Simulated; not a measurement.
Which YAML input does this script hand to the engine? (the DFT code, driven from Python)

The script, `ch3f2isn.py`:
```python
# -*- coding: utf-8 -*-
"""Single point of CH3F2ISn in a Gaussian basis."""

import warnings

import dft

warnings.simplefilter("ignore", dft.DeckWarning)

geometry_ang = [
    ("F", (-1.7688, 1.4803, -0.4679)),
    ("Sn", (-0.3387, 0.8119, 0.5551)),
    ("C", (0.3462, -0.9827, -0.3785)),
    ("F", (-0.5699, -1.9005, -0.4217)),
    ("I", (1.0519, -0.5577, -2.3586)),
    ("H", (-0.874, 0.4762, 2.182)),
    ("H", (0.9869, 1.9936, 0.6102)),
    ("H", (1.2587, -1.3781, 0.2237)),
]
molecule = dft.Crystal.molecule()
for symbol, xyz in geometry_ang:
    molecule = molecule.atom(symbol, xyz)

model = (
    molecule.calculation()
    .basis(gaussian="def2-TZVP")
    .functional("revpbe0")
)
trace = []
result = model.session().plan().execute(on_event=trace.append)
rep = result.report
for event in trace:
    if event["event"] == "mean_field_evaluation" and event["data"]["evaluation"] <= 25:
        print("pass {evaluation:3d}  E = {energy_ev:.6f} eV  gradient {gradient_ev:.1e}".format(**event["data"]))

print(f"E = {rep['free_energy_ev']:.6f} eV = {rep['free_energy_ev'] / 27.211386246:.7f} Ha")
print("converged:", rep["converged"], " doubts:", rep["published_state_doubts"] or "none")

state = rep["mean_field"]["state"]
print(f"mean field: {state['energy']['hartree']:.7f} Ha, <S^2> = {abs(state['spin_squared']):.4f}, stability: {state.get('stability', {}).get('kind')}")
```

`python ch3f2isn.py` gives:
```text
pass   1  E = -20449.967755 eV  gradient 4.7e+01
pass   2  E = -20442.834969 eV  gradient 8.2e+01
pass   3  E = -20453.563483 eV  gradient 6.9e+00
pass   4  E = -20453.620415 eV  gradient 3.8e+00
pass   5  E = -20453.645292 eV  gradient 1.4e+00
pass   6  E = -20453.647873 eV  gradient 2.7e-01
pass   7  E = -20453.647860 eV  gradient 2.9e-01
pass   8  E = -20453.647973 eV  gradient 8.8e-02
pass   9  E = -20454.011533 eV  gradient 7.8e-01
pass  10  E = -20454.011878 eV  gradient 2.5e-01
pass  11  E = -20454.011932 eV  gradient 1.4e-01
pass  12  E = -20454.011960 eV  gradient 2.0e-02
pass  13  E = -20454.011961 eV  gradient 4.0e-03
pass  14  E = -20454.011961 eV  gradient 9.1e-04
pass  15  E = -20454.011961 eV  gradient 9.9e-04
pass  16  E = -20454.011961 eV  gradient 3.6e-04
pass  17  E = -20454.011961 eV  gradient 8.7e-05
pass  18  E = -20454.011961 eV  gradient 3.8e-05
pass  19  E = -20454.011961 eV  gradient 3.8e-05
E = -20454.012004 eV = -751.6710769 Ha
converged: True  doubts: none
mean field: -751.6710769 Ha, <S^2> = 0.0000, stability: minimum
```

`input.yaml`:
```yaml
crystal:
  periodic: [false, false, false]
  atoms:
    - { symbol: F, position_ang: [-1.7688, 1.4803, -0.4679] }
    - { symbol: Sn, position_ang: [-0.3387, 0.8119, 0.5551] }
    - { symbol: C, position_ang: [0.3462, -0.9827, -0.3785] }
    - { symbol: F, position_ang: [-0.5699, -1.9005, -0.4217] }
    - { symbol: I, position_ang: [1.0519, -0.5577, -2.3586] }
    - { symbol: H, position_ang: [-0.874, 0.4762, 2.182] }
    - { symbol: H, position_ang: [0.9869, 1.9936, 0.6102] }
    - { symbol: H, position_ang: [1.2587, -1.3781, 0.2237] }
basis:
  gaussian: { orbitals: def2-TZVP }
hamiltonian:
  xc: revpbe0
```

Launched from the shell:
```console
$ dft run input.yaml --threads 1 --pin off --max-ram 4096MiB --backend cpu --events-out ev --progress --plain --runs-dir out
Engine: dft, aarch64-unknown-linux-gnu
Functional definition: revPBE0
  parameter a = 0.25
  parameter kappa = 1.245
  parameter beta = 0.06672455060314922
  exchange = (1 - a)*pbe_x(kappa = kappa, mu = beta*pi^2/3) + a*exact_x
  correlation = pbe_c(beta = beta)
1503 factors; their error is unknown
mean field evaluation 1: about -20449.9678 eV, gradient 4.7e1 eV
mean field evaluation 2: about -20442.8350 eV, gradient 8.2e1 eV
mean field evaluation 4: about -20453.6204 eV, gradient 3.8e0 eV
mean field evaluation 8: about -20453.6480 eV, gradient 8.8e-2 eV
mean field evaluation 16: about -20454.0120 eV, gradient 3.6e-4 eV
mean field -20454.01196078 eV, -751.6710753314 hartree, gradient 3.8e-5 eV, S^2 0.000000; 0 other end points of the search recorded, 0 dependent functions left out
reference -20454.01200408 eV, -751.6710769226 hartree; 37, 37 occupied and 174, 174 virtual orbitals, 1503 factors
Total energy: -20454.01200408 eV, -751.6710769226 hartree
```

Notes:
- Total energies depend on the basis set; only differences at equal settings carry meaning.
- The geometry is a force-field or estimated start, not a minimum of this method, and the basis set is short of its limit.
- def2 sets replace the cores of elements past krypton by effective core potentials.
- Early passes use coarser integrals and grids, so their energies can't be compared with the last.
- The whole script took 8.7 s on 1 thread of Arm Neoverse V2, with other jobs on the host, peak memory 0.54 GiB.
